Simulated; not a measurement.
# GaH6: from a guess to a relaxed structure, part 2 of 2

Where does this trial cell of GaH6 go when cell and atoms are let free?

DFT PBE, scalar-relativistic, plane waves, PAW. The steps go on from the part before.

**4. Relaxation on the finer mesh**

The end of the coarse run is made exact in the group found at a tolerance of 0.06 Å and reduced to its primitive cell.

input.yaml

```yaml
crystal:
  lattice:
    - [4.7815297408, 0.0, 0.0]
    - [0.0, 4.7815297408, 0.0]
    - [0.0, 0.0, 4.7815297408]
  atoms:
    - { symbol: Ga, position: [0.0, 0.0, 0.0] }
    - { symbol: H, position: [0.5, 0.5, 0.0786874157] }
    - { symbol: H, position: [0.5, 0.5, 0.9213125843] }
    - { symbol: H, position: [0.0786874157, 0.5, 0.5] }
    - { symbol: H, position: [0.9213125843, 0.5, 0.5] }
    - { symbol: H, position: [0.5, 0.0786874157, 0.5] }
    - { symbol: H, position: [0.5, 0.9213125843, 0.5] }
basis:
  ecutwfc: 420
kpoints:
  mp_grid: { grid: [8, 8, 8] }
hamiltonian:
  xc: pbe
scf:
  occupations: { method: gaussian, width: 0.1 }
output:
  forces: true
  stress: true
  eigenvalues: true
relax:
  adjacent_minimum: "off"
  f_tol: 0.01
  max_steps: 80
  cell: { stress_tol: 0.05 }
```

Command:

```
$ dft run input.yaml --threads 1 --pin off --max-ram 2048MiB --backend cpu --events-out ev --progress --plain --runs-dir out
```

Standard output:

```text
Warning: RAYON_NUM_THREADS=1 ignored (pool sized by the plan → 1); use --threads N
Engine: dft, aarch64-unknown-linux-gnu
Pseudopotentials: kind: paw
Pseudopotential: Ga, paw, valence charge 13, recommended cutoff 420 eV (normal), Ga.paw
Pseudopotential: H, paw, valence charge 1, recommended cutoff 420 eV (normal), H.paw
Functional definition: PBE
  parameter kappa = 0.804
  parameter beta = 0.06672455060314922
  exchange = pbe_x(kappa = kappa, mu = beta*pi^2/3)
  correlation = pbe_c(beta = beta)
Crystal: 7 atoms, lattice volume = 109.320 Å³
Basis set: ecut = 420 eV, 2103 PW (Γ), exchange–correlation on 64×64×64 points (8 copies of the dense FFT grid, shifted against one another)
Bands: 17, of which v1, the nominal top of the filled ones, is band 10 counted from 1 (9 counted from 0)
Symmetry: 48 space group operations
Space group: Pm-3m (ITA 221), of the structure as read, at distance tolerance 4.8e-5 Å
k-points: 35 of 512
Non-local potential: Ga, projectors of the file, l = 0: 2, l = 1: 2, l = 2: 3, l = 3: 1
Non-local potential: H, projectors of the file, l = 0: 2, l = 1: 1
PAW form: soft (Blöchl's): semilocal exchange-correlation on the pseudo side does not see the compensation charge
PAW one-centre angular grid: Ga, 590 points (default); XC on 64 Gauss nodes
PAW one-centre angular grid: H, 110 points (default); XC on 64 Gauss nodes
Initial density: superposition of atomic densities (neutral atoms: chi_scale 0, normalization atom), corrected by the library's trained network
Initial wavefunctions: pseudopotential atomic-orbital guess
Functional: x = pbe(κ = 0.804, μ = 0.2195149727645171), c = pbe(β = 0.06672455060314922)
SCF iter   1: F=—  HF=-3875.865165 eV  |F-HF|=—  |Δ(HF+E_count)|=         —  Δρ=5.16e-3  dr2=1.00e-1  ethr=1.77e-3  ⟨swp⟩=5.9  Hψ=3292  notcnv=0  defer=4
preconditioner: auto → Kerker (q_TF=auto, 2.038 Å⁻¹)  [metal: Δε(μ)=0.037 eV  Ē_g=10.165 eV  σ=0.100 eV  W_gap=0.20  n_scr=18 (ndim 8)  ℏωp=10.7 eV  f_vac=0.000  D(μ)=3.69/eV (n_scr^D=26)]
SCF iter   2: F=—  HF=-3875.846746 eV  |F-HF|=—  |Δ(HF+E_count)|=   1.84e-2  Δρ=3.73e-3  dr2=6.06e-2  ethr=5.27e-4  ⟨swp⟩=1.0  Hψ=875  notcnv=0  defer=4
SCF iter   3: F=—  HF=-3875.830257 eV  |F-HF|=—  |Δ(HF+E_count)|=   1.65e-2  Δρ=2.22e-3  dr2=1.40e-2  ethr=3.19e-4  ⟨swp⟩=3.1  Hψ=1045  notcnv=0  defer=5
SCF iter   4: F=—  HF=-3875.827037 eV  |F-HF|=—  |Δ(HF+E_count)|=   3.22e-3  Δρ=1.14e-3  dr2=2.55e-3  ethr=7.37e-5  ⟨swp⟩=2.0  Hψ=1310  notcnv=0  defer=62
SCF iter   5: F=—  HF=-3875.827920 eV  |F-HF|=—  |Δ(HF+E_count)|=   8.83e-4  Δρ=4.91e-4  dr2=3.13e-4  ethr=1.34e-5  ⟨swp⟩=2.1  Hψ=636  notcnv=0  defer=62
SCF iter   6: F=—  HF=-3875.828121 eV  |F-HF|=—  |Δ(HF+E_count)|=   2.02e-4  Δρ=1.29e-4  dr2=3.40e-5  ethr=1.65e-6  ⟨swp⟩=2.0  Hψ=852  notcnv=0  defer=62
SCF iter   7: F=—  HF=-3875.828183 eV  |F-HF|=—  |Δ(HF+E_count)|=   6.16e-5  Δρ=2.85e-5  dr2=1.01e-6  ethr=1.79e-7  ⟨swp⟩=2.0  Hψ=866  notcnv=0  defer=62
SCF iter   8: F=-3875.828187 eV  HF=-3875.828187 eV  |F-HF|=1.32e-7  |Δ(HF+E_count)|=   4.21e-6  Δρ=6.29e-6  dr2=2.87e-8  ethr=5.26e-10  ⟨swp⟩=7.7  Hψ=3045  notcnv=0
SCF 1 converged in 8 iterations: F = -3875.828187 eV  dr2 = 2.87e-8
relax step   1: F+E_penalty+E_count = -3875.82818713 eV  Δ(F+E_penalty+E_count) = +0.000e0 eV  max|allowed force component| = 1.429e-2 eV/Å  Δτ_max = 0.0000 Å  P = +0.017 GPa  Ω = 109.320 Å³  (8 SCF iters, dr2 threshold 1.00e-7 eV, accepted)
Crystal: 7 atoms, lattice volume = 109.548 Å³
Initial density: handed on by an earlier stage of this run
Initial wavefunctions: those handed on with the density
iter 1 solved again at ethr=3.95e-8 eV; its pass at ethr=3.10e-3 eV (dr2=7.51e-6 eV) is discarded
SCF iter   1: F=—  HF=-3875.828059 eV  |F-HF|=—  |Δ(HF+E_count)|=         —  Δρ=7.58e-5  dr2=6.56e-6  ethr=3.95e-8  ⟨swp⟩=2.0  Hψ=3239  notcnv=0
preconditioner: auto → LDOS  [metal: Δε(μ)=0.002 eV  Ē_g=10.219 eV  σ=0.100 eV  W_gap=0.01  n_scr=18 (ndim 8)  ℏωp=10.6 eV  f_vac=0.026  D(μ)=3.61/eV (n_scr^D=26)  β→1.0]
SCF iter   2: F=—  HF=-3875.828061 eV  |F-HF|=—  |Δ(HF+E_count)|=   2.44e-6  Δρ=1.62e-5  dr2=1.82e-7  ethr=3.45e-8  ⟨swp⟩=2.1  Hψ=724  notcnv=0
SCF iter   3: F=—  HF=-3875.828062 eV  |F-HF|=—  |Δ(HF+E_count)|=   5.56e-7  Δρ=1.53e-5  dr2=1.50e-7  ethr=6.72e-11  ⟨swp⟩=5.3  Hψ=2681  notcnv=0
SCF iter   4: F=-3875.828062 eV  HF=-3875.828062 eV  |F-HF|=3.50e-10  |Δ(HF+E_count)|=   1.50e-7  Δρ=2.07e-6  dr2=4.88e-9  ethr=6.72e-11  ⟨swp⟩=3.1  Hψ=2081  notcnv=0
SCF 2 converged in 4 iterations: F = -3875.828062 eV  dr2 = 4.88e-9
relax step   2: F+E_penalty+E_count = -3875.82806179 eV  Δ(F+E_penalty+E_count) = +1.253e-4 eV  max|allowed force component| = 9.205e-4 eV/Å  Δτ_max = 0.0005 Å  P = +0.027 GPa  Ω = 109.548 Å³  energy of the carried Pulay correction = -1.776e-4 eV  (4 SCF iters, dr2 threshold 1.28e-8 eV, accepted)
Crystal: 7 atoms, lattice volume = 110.322 Å³
Basis set: ecut = 420 eV, 2109 PW (Γ), exchange–correlation on 64×64×64 points (8 copies of the dense FFT grid, shifted against one another)
iter 1 solved again at ethr=7.07e-7 eV; its pass at ethr=3.10e-3 eV (dr2=1.34e-4 eV) is discarded
SCF iter   1: F=—  HF=-3875.827566 eV  |F-HF|=—  |Δ(HF+E_count)|=         —  Δρ=3.02e-4  dr2=1.20e-4  ethr=7.07e-7  ⟨swp⟩=2.0  Hψ=3249  notcnv=0
preconditioner: auto → LDOS  [metal: Δε(μ)=0.003 eV  Ē_g=10.201 eV  σ=0.100 eV  W_gap=0.02  n_scr=18 (ndim 8)  ℏωp=10.6 eV  f_vac=0.027  D(μ)=3.62/eV (n_scr^D=26)  β→1.0]
SCF iter   2: F=—  HF=-3875.827532 eV  |F-HF|=—  |Δ(HF+E_count)|=   3.36e-5  Δρ=5.16e-5  dr2=2.94e-6  ethr=6.30e-7  ⟨swp⟩=2.0  Hψ=705  notcnv=0
SCF iter   3: F=—  HF=-3875.827548 eV  |F-HF|=—  |Δ(HF+E_count)|=   1.64e-5  Δρ=2.19e-5  dr2=7.00e-7  ethr=1.55e-8  ⟨swp⟩=2.0  Hψ=944  notcnv=0
SCF iter   4: F=—  HF=-3875.827545 eV  |F-HF|=—  |Δ(HF+E_count)|=   3.12e-6  Δρ=2.20e-5  dr2=3.53e-7  ethr=3.68e-9  ⟨swp⟩=2.0  Hψ=939  notcnv=0
SCF iter   5: F=—  HF=-3875.827545 eV  |F-HF|=—  |Δ(HF+E_count)|=   3.19e-7  Δρ=4.91e-6  dr2=4.38e-8  ethr=1.86e-9  ⟨swp⟩=2.0  Hψ=934  notcnv=0
SCF iter   6: F=—  HF=-3875.827545 eV  |F-HF|=—  |Δ(HF+E_count)|=   5.44e-8  Δρ=7.35e-7  dr2=1.09e-9  ethr=2.30e-10  ⟨swp⟩=2.0  Hψ=764  notcnv=0
SCF iter   7: F=-3875.827545 eV  HF=-3875.827545 eV  |F-HF|=2.91e-11  |Δ(HF+E_count)|=   2.22e-9  Δρ=1.38e-7  dr2=1.08e-11  ethr=1.00e-12  ⟨swp⟩=2.9  Hψ=2145  notcnv=0
SCF 3 converged in 7 iterations: F = -3875.827545 eV  dr2 = 1.08e-11
relax step   3: F+E_penalty+E_count = -3875.82754494 eV  Δ(F+E_penalty+E_count) = +5.168e-4 eV  max|allowed force component| = 1.153e-2 eV/Å  Δτ_max = 0.0011 Å  P = +0.022 GPa  Ω = 110.322 Å³  energy of the carried Pulay correction = -7.778e-4 eV  (7 SCF iters, accepted)
Crystal: 7 atoms, lattice volume = 110.493 Å³
iter 1 solved again at ethr=1.41e-7 eV; its pass at ethr=3.10e-3 eV (dr2=2.69e-5 eV) is discarded
SCF iter   1: F=—  HF=-3875.827424 eV  |F-HF|=—  |Δ(HF+E_count)|=         —  Δρ=1.69e-4  dr2=2.64e-5  ethr=1.41e-7  ⟨swp⟩=1.8  Hψ=3154  notcnv=0
preconditioner: auto → LDOS  [metal: Δε(μ)=0.003 eV  Ē_g=10.195 eV  σ=0.100 eV  W_gap=0.02  n_scr=18 (ndim 8)  ℏωp=10.6 eV  f_vac=0.026  D(μ)=3.63/eV (n_scr^D=26)  β→1.0]
SCF iter   2: F=—  HF=-3875.827413 eV  |F-HF|=—  |Δ(HF+E_count)|=   1.06e-5  Δρ=2.88e-5  dr2=8.35e-7  ethr=1.39e-7  ⟨swp⟩=2.0  Hψ=706  notcnv=0
SCF iter   3: F=—  HF=-3875.827417 eV  |F-HF|=—  |Δ(HF+E_count)|=   3.12e-6  Δρ=7.49e-6  dr2=1.61e-7  ethr=4.39e-9  ⟨swp⟩=2.0  Hψ=765  notcnv=0
SCF iter   4: F=—  HF=-3875.827417 eV  |F-HF|=—  |Δ(HF+E_count)|=   4.07e-8  Δρ=5.70e-6  dr2=4.03e-8  ethr=8.45e-10  ⟨swp⟩=2.0  Hψ=930  notcnv=0
SCF iter   5: F=—  HF=-3875.827417 eV  |F-HF|=—  |Δ(HF+E_count)|=   3.07e-8  Δρ=3.14e-6  dr2=8.87e-9  ethr=2.12e-10  ⟨swp⟩=2.0  Hψ=938  notcnv=0
SCF iter   6: F=-3875.827417 eV  HF=-3875.827417 eV  |F-HF|=8.10e-10  |Δ(HF+E_count)|=   1.72e-8  Δρ=6.87e-7  dr2=5.37e-10  ethr=4.37e-11  ⟨swp⟩=4.9  Hψ=2149  notcnv=0
SCF 4 converged in 6 iterations: F = -3875.827417 eV  dr2 = 5.37e-10
relax step   4: F+E_penalty+E_count = -3875.82741660 eV  Δ(F+E_penalty+E_count) = +1.283e-4 eV  max|allowed force component| = 1.486e-2 eV/Å  Δτ_max = 0.0002 Å  P = -0.011 GPa  Ω = 110.493 Å³  energy of the carried Pulay correction = -9.100e-4 eV  (6 SCF iters, dr2 threshold 8.31e-9 eV, accepted)
Crystal: 7 atoms, lattice volume = 110.651 Å³
iter 1 solved again at ethr=1.39e-8 eV; its pass at ethr=3.10e-3 eV (dr2=2.64e-6 eV) is discarded
SCF iter   1: F=—  HF=-3875.827304 eV  |F-HF|=—  |Δ(HF+E_count)|=         —  Δρ=5.37e-5  dr2=2.19e-6  ethr=1.39e-8  ⟨swp⟩=2.7  Hψ=3497  notcnv=0
preconditioner: auto → LDOS  [metal: Δε(μ)=0.004 eV  Ē_g=10.196 eV  σ=0.100 eV  W_gap=0.02  n_scr=18 (ndim 8)  ℏωp=10.6 eV  f_vac=0.027  D(μ)=3.63/eV (n_scr^D=26)  β→1.0]
SCF iter   2: F=—  HF=-3875.827308 eV  |F-HF|=—  |Δ(HF+E_count)|=   3.64e-6  Δρ=9.24e-6  dr2=5.72e-8  ethr=1.15e-8  ⟨swp⟩=2.0  Hψ=702  notcnv=0
SCF iter   3: F=—  HF=-3875.827308 eV  |F-HF|=—  |Δ(HF+E_count)|=   1.31e-7  Δρ=5.21e-6  dr2=1.69e-8  ethr=7.26e-11  ⟨swp⟩=5.0  Hψ=2479  notcnv=0
SCF iter   4: F=-3875.827308 eV  HF=-3875.827308 eV  |F-HF|=2.42e-9  |Δ(HF+E_count)|=   1.68e-8  Δρ=1.52e-6  dr2=1.69e-9  ethr=7.26e-11  ⟨swp⟩=4.0  Hψ=1730  notcnv=0
SCF 5 converged in 4 iterations: F = -3875.827308 eV  dr2 = 1.69e-9
relax step   5: F+E_penalty+E_count = -3875.82730816 eV  Δ(F+E_penalty+E_count) = +1.084e-4 eV  max|allowed force component| = 5.642e-5 eV/Å  Δτ_max = 0.0004 Å  P = +0.002 GPa  Ω = 110.651 Å³  energy of the carried Pulay correction = -1.032e-3 eV  (4 SCF iters, dr2 threshold 1.38e-8 eV, accepted)
Basis set: ecut = 420 eV, 2109 PW (Γ), exchange–correlation on 72×72×72 points (8 copies of the dense FFT grid, shifted against one another)
Initial wavefunctions: pseudopotential atomic-orbital guess (no wavefunctions were taken with the density)
iter 1 solved again at ethr=1.13e-7 eV; its pass at ethr=3.10e-3 eV (dr2=2.14e-5 eV) is discarded
SCF iter   1: F=—  HF=-3875.825981 eV  |F-HF|=—  |Δ(HF+E_count)|=         —  Δρ=1.84e-4  dr2=1.01e-6  ethr=1.13e-7  ⟨swp⟩=2.2  Hψ=4520  notcnv=0
preconditioner: auto → LDOS  [metal: Δε(μ)=0.004 eV  Ē_g=10.197 eV  σ=0.100 eV  W_gap=0.02  n_scr=18 (ndim 8)  ℏωp=10.6 eV  f_vac=0.030  D(μ)=3.63/eV (n_scr^D=26)  β→1.0]
SCF iter   2: F=—  HF=-3875.828411 eV  |F-HF|=—  |Δ(HF+E_count)|=   2.43e-3  Δρ=1.00e-5  dr2=6.31e-8  ethr=5.30e-9  ⟨swp⟩=2.0  Hψ=950  notcnv=0
SCF iter   3: F=—  HF=-3875.828411 eV  |F-HF|=—  |Δ(HF+E_count)|=   1.45e-7  Δρ=7.31e-6  dr2=3.81e-8  ethr=3.32e-10  ⟨swp⟩=2.0  Hψ=938  notcnv=0
SCF iter   4: F=—  HF=-3875.828411 eV  |F-HF|=—  |Δ(HF+E_count)|=   1.58e-7  Δρ=1.48e-6  dr2=2.61e-9  ethr=2.01e-10  ⟨swp⟩=2.0  Hψ=931  notcnv=0
SCF iter   5: F=—  HF=-3875.828411 eV  |F-HF|=—  |Δ(HF+E_count)|=   6.27e-9  Δρ=5.01e-7  dr2=4.81e-10  ethr=1.37e-11  ⟨swp⟩=2.0  Hψ=939  notcnv=0
SCF iter   6: F=-3875.828411 eV  HF=-3875.828411 eV  |F-HF|=2.73e-12  |Δ(HF+E_count)|=  7.99e-10  Δρ=1.27e-7  dr2=5.00e-11  ethr=1.00e-12  ⟨swp⟩=2.2  Hψ=2061  notcnv=0
SCF 6 converged in 6 iterations: F = -3875.828411 eV  dr2 = 5.00e-11
relax step   6: F+E_penalty+E_count = -3875.82841130 eV  Δ(F+E_penalty+E_count) = -1.103e-3 eV  max|allowed force component| = 1.896e-4 eV/Å  Δτ_max = 0.0000 Å  P = +0.009 GPa  Ω = 110.651 Å³  stress off target by 8.64e-3 GPa  SCF on the basis re-selected at this cell (its energy is not comparable with the rows above)  (6 SCF iters)
basis re-selected at this cell: Δ(F+E_penalty+E_count) = -1.103e-3 eV, ΔP = +0.007 GPa vs the last step (what re-selecting the basis moved, of the pressure what is left beyond the Pulay correction that the steps carried, after the strain that the cell walked since its last selection, with what the two solves' SCF thresholds leave and, on support functions, any second-order correction that the steps lacked; it is no measure of the basis error at this ecutwfc). The dense FFT grid was sized anew with the basis: this SCF ran on 36×36×36 points, the steps before it on 32×32×32, so part of this shift can come from that change (see relax.cell in the input reference). This SCF's stress stands 8.64e-3 GPa from its target on what of the cell is left free (relax.cell.stress_tol is 5.00e-2 GPa) and its largest allowed force component is 1.90e-4 eV/Å (relax.f_tol is 1.00e-2 eV/Å): within both
SCF converged after 6 iterations
Free energy (F): -3875.828411 eV
Harris-Foulkes:  -3875.828411 eV  (|F-HF|=2.73e-12)
Internal energy: -3875.810263 eV  (E = F + TS)
E sigma→0 (E₀):  -3875.819337 eV
Entropy (-TS):   -0.018149 eV (-2.593 meV/atom)
Fermi energy:    1.063815 eV
--- Per-component energies (eV) ---
  E_band       = -203.776210
  E_kinetic    = 192.244221
  E_local      = -2744.010314  (includes V_loc(G=0)·N_el)
  E_nonlocal   = 429.623578
  E_hartree    = 1222.253891
  E_xc         = -120.082020
  E_vxc        = -122.689588  (∫ρ·V_xc dr)
  E_paw        = -1985.157782  (= ΣΔE_a)
  E_vpaw       = -403.444994  (= ΣTr[D̂ρ^β])
  E_aug_tail   = -0.007192  (compensation charges beyond the density's cutoff)
  E_ewald      = -870.674644
  E_smearing   = -0.018149  (= −TS)
  E_closure    = -0.000000  (closes the sum)
  Σ components = -3875.828411   (vs F -3875.828411, Δ=0.00e0)
--- Forces (eV/Å), atoms counted from 1 ---
  atom   1  Ga    -0.00000000    -0.00000000     0.00000000
  atom   2  H     -0.00000000    -0.00000000    -0.00018957
  atom   3  H      0.00000000     0.00000000     0.00018957
  atom   4  H     -0.00018957    -0.00000000     0.00000000
  atom   5  H      0.00018957     0.00000000    -0.00000000
  atom   6  H      0.00000000    -0.00018957    -0.00000000
  atom   7  H     -0.00000000     0.00018957     0.00000000
  max |Σ_I F_I| component: 7.68e-20 eV/Å
--- Stress (GPa, compression-positive) ---
        0.008641      -0.000000       0.000000
       -0.000000       0.008641      -0.000000
        0.000000      -0.000000       0.008641
  P = ⅓ Tr σ = 0.0086 GPa (0.086 kbar)
--- Band table (eV; the first three rows and the last of 35) ---
  k-point 0: bands = ["-15.2011", "-15.2011", "-15.1994", "-15.1994", "-15.1994", "-8.3521", "-6.6598", "-6.6598", "-4.4891", "1.5421", "1.5421", "1.5421", "5.8345", "5.8345", "5.8345", "7.0023", "7.0023"]
  k-point 1: bands = ["-15.2011", "-15.2007", "-15.1995", "-15.1995", "-15.1994", "-8.2940", "-6.7167", "-6.6561", "-4.5344", "1.5584", "1.6132", "1.6132", "5.4774", "5.6587", "5.6587", "6.6748", "7.2691"]
  k-point 2: bands = ["-15.2010", "-15.1998", "-15.1998", "-15.1998", "-15.1994", "-8.1260", "-6.8870", "-6.6466", "-4.6323", "1.5924", "1.8096", "1.8096", "4.9572", "5.1853", "5.1853", "6.1302", "7.0190"]
  k-point 34: bands = ["-15.2013", "-15.2013", "-15.2013", "-15.1969", "-15.1969", "-7.0620", "-7.0620", "-7.0620", "-4.7236", "0.4384", "0.4384", "0.4384", "1.3694", "8.3978", "8.3978", "8.3978", "9.0632"]
--- Relaxed structure (5 steps of the walk, 5 accepted, 1 SCFs on fresh bases) ---
  F+E_penalty+E_count = -3875.82841130 eV   max|allowed force component| = 1.896e-4 eV/Å   (the final SCF, on the basis selected at the relaxed cell)
  cell:  # Å, volume = 110.6505 Å³
    - [4.800846460617011, 5.938283995193977e-34, 3.209883240645393e-34]
    - [5.938283995193977e-34, 4.800846460617011, 1.2839532962581572e-34]
    - [1.9259299443872356e-34, 1.2839532962581572e-34, 4.800846460617011]
  atoms:
    - { symbol: Ga, position: [-1.1337398607334571e-20, -6.478513489905536e-21, -6.478513489905536e-21] }
    - { symbol: H, position: [0.49999999999999994, 0.49999999999999994, 0.07832239083600782] }
    - { symbol: H, position: [0.49999999999999994, 0.49999999999999994, 0.921677609163992] }
    - { symbol: H, position: [0.07832239083600782, 0.49999999999999994, 0.49999999999999994] }
    - { symbol: H, position: [0.921677609163992, 0.49999999999999994, 0.49999999999999994] }
    - { symbol: H, position: [0.49999999999999994, 0.07832239083600782, 0.49999999999999994] }
    - { symbol: H, position: [0.49999999999999994, 0.921677609163992, 0.49999999999999994] }
```

Run time: 18 s. Hardware: 1 thread of Arm Neoverse V2, shared host; peak memory 0.38 GiB.

Step by step:

```
step  energy from step 1 (eV/cell)  largest force component (eV/Å)  pressure (GPa)  volume (Å³)
   1                        0.0000                          0.0143            0.02       109.32
   2                        0.0001                          0.0009            0.03       109.55
   3                        0.0006                          0.0115            0.02       110.32
   4                        0.0008                          0.0149           -0.01       110.49
   5                        0.0009                          0.0001            0.00       110.65
   6                       -0.0002                          0.0002            0.01       110.65
```

Step 1 is the start. Step 6 repeats the geometry before it on a plane-wave basis chosen anew for that cell, so its energy need not be comparable with the rows above.

|  | before | after | change |
| --- | --- | --- | --- |
| a (Å) | 4.782 | 4.801 | +0.4 % |
| b (Å) | 4.782 | 4.801 | +0.4 % |
| c (Å) | 4.782 | 4.801 | +0.4 % |
| volume (Å³/atom) | 15.62 | 15.81 | +1.2 % |
| shortest distance (Å) | 0.752 | 0.752 | -0.1 % |
| space group (0.01 Å) | Pm-3m | Pm-3m | same |

The run keeps the 48 symmetry operations of the start, so it could not have lowered the symmetry.

**5. Outcome**

This closing draws on all 2 parts. Changes of volume or cell count from the first structure of part 1.

| quantity | value |
| --- | --- |
| symmetry at the end (tolerance 0.05 Å) | space group Pm-3m (No. 221) |
| conventional cell | a = 4.801 Å, b = 4.801 Å, c = 4.801 Å, α = 90.00°, β = 90.00°, γ = 90.00° |
| volume | 15.81 Å³/atom |
| energy over the elements (uncorrected; H, N, O, F and Cl as molecules) | +0.35 eV/atom |
| gap on the mesh | none (metal) |

The space group Pm-3m (No. 221) is kept, and the volume per atom grows by 77.3 % from the first guess. The formation energy is positive, so the separate elements lie lower. No finished test with a distortion of lower symmetry is shown, so the end may be a saddle point.
